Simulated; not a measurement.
# Sc3BP2: from a guess to a relaxed structure, part 4 of 4

Where does this trial cell of Sc3BP2 go when cell and atoms are let free?

DFT PBE, scalar-relativistic, plane waves, PAW.

## Step 6: Variant: mp_grid.grid [4, 4, 4]

Input file input.yaml:

```yaml
crystal:
  lattice:
    - [4.9347938955, 0.0, 0.0]
    - [0.0, 4.9347938955, 0.0]
    - [0.0, 0.0, 4.8499099164]
  atoms:
    - { symbol: Sc, position: [0.0, 0.0, 0.0], spin: 0.31 }
    - { symbol: Sc, position: [0.0, 0.0, 0.5], spin: 0.15 }
    - { symbol: Sc, position: [0.5, 0.5, 0.0] }
    - { symbol: B, position: [0.5, 0.5, 0.5] }
    - { symbol: P, position: [0.0, 0.5, 0.5] }
    - { symbol: P, position: [0.5, 0.0, 0.5] }
basis:
  ecutwfc: 420
kpoints:
  mp_grid: { grid: [4, 4, 4] }
hamiltonian:
  xc: pbe
scf:
  occupations: { method: gaussian, width: 0.1 }
output:
  forces: true
  eigenvalues: true
  stress: true
magnetization:
  spin_polarized: true
```

Launch:

```
$ dft run input.yaml --threads 1 --pin off --max-ram 2560MiB --backend cpu --events-out ev --progress --plain --runs-dir out
```

Log, cut to the lines that bear on the results:

```text
Warning: RAYON_NUM_THREADS=1 ignored (pool sized by the plan → 1); use --threads N
[...]
Pseudopotentials: kind: paw
Pseudopotential: Sc, paw, valence charge 11, recommended cutoff 420 eV (normal), Sc.paw
Pseudopotential: B, paw, valence charge 3, recommended cutoff 420 eV (normal), B.paw
Pseudopotential: P, paw, valence charge 5, recommended cutoff 420 eV (normal), P.paw
Functional definition: PBE
[...]
Crystal: 6 atoms, lattice volume = 118.106 Å³
[...]
  atom   3  Sc     0.00000000     0.00000000     0.00000000
  atom   4  B      0.00000000    -0.00000000     0.00000000
  atom   5  P      0.00000000    -0.00000000     0.00000000
  atom   6  P     -0.00000000     0.00000000     0.00000000
[...]
--- Stress (GPa, compression-positive) ---
       -0.085863       0.000000       0.000000
        0.000000      -0.085863       0.000000
        0.000000       0.000000       1.917436
  P = ⅓ Tr σ = 0.5819 GPa (5.819 kbar)
--- Band table (eV; the first three rows and the last of 36) ---
[...]
```

Wall time 13 s (1 thread of Intel Xeon at 2.70GHz, shared host); peak memory 0.5 GiB.

| run | ending | energy change | pressure (GPa) | gap (eV) | abs. moment (μB) | force (eV/Å) | cycles | time |
| --- | --- | --- | --- | --- | --- | --- | --- | --- |
| step 5 | converged | 0 | 0.0 | 0.00 | 0.30 | 0.00 | - | 4.4 min |
| variant | converged | -13.6 meV/atom | 0.6 | 0.00 | 0.70 | 0.00 | 14 | 13 s |

Changing the k-point mesh moves the energy by -13.6 meV/atom, and the pressure goes from 0.0 to 0.6 GPa and the absolute moment goes from 0.30 to 0.70 μB. The energy is not variational in the mesh, so the sign tells nothing. The moments differ too, so a change of magnetic state is mixed in. These settings are too coarse to quote as the system's properties.

## Step 7: Outcome

This closing draws on all 4 parts. Changes of volume or cell count from the first structure of part 1.

| quantity | value |
| --- | --- |
| symmetry at the end (tolerance 0.05 Å) | space group P4/mmm (No. 123) |
| conventional cell | a = 4.935 Å, b = 4.935 Å, c = 4.850 Å, α = 90.00°, β = 90.00°, γ = 90.00° |
| volume | 19.68 Å³/atom |
| energy over the elements, black P | +0.49 eV/atom |
| gap on the mesh | none (metal) |
| total moment | 0.27 μB/cell |

What this shows: The space group P4/mmm (No. 123) is kept, and the volume per atom grows by 3.2 % from the first guess. With a positive formation energy it can't be a ground state. No finished test with a distortion of lower symmetry is shown, so the end may be a saddle point. Other magnetic orders were not searched.
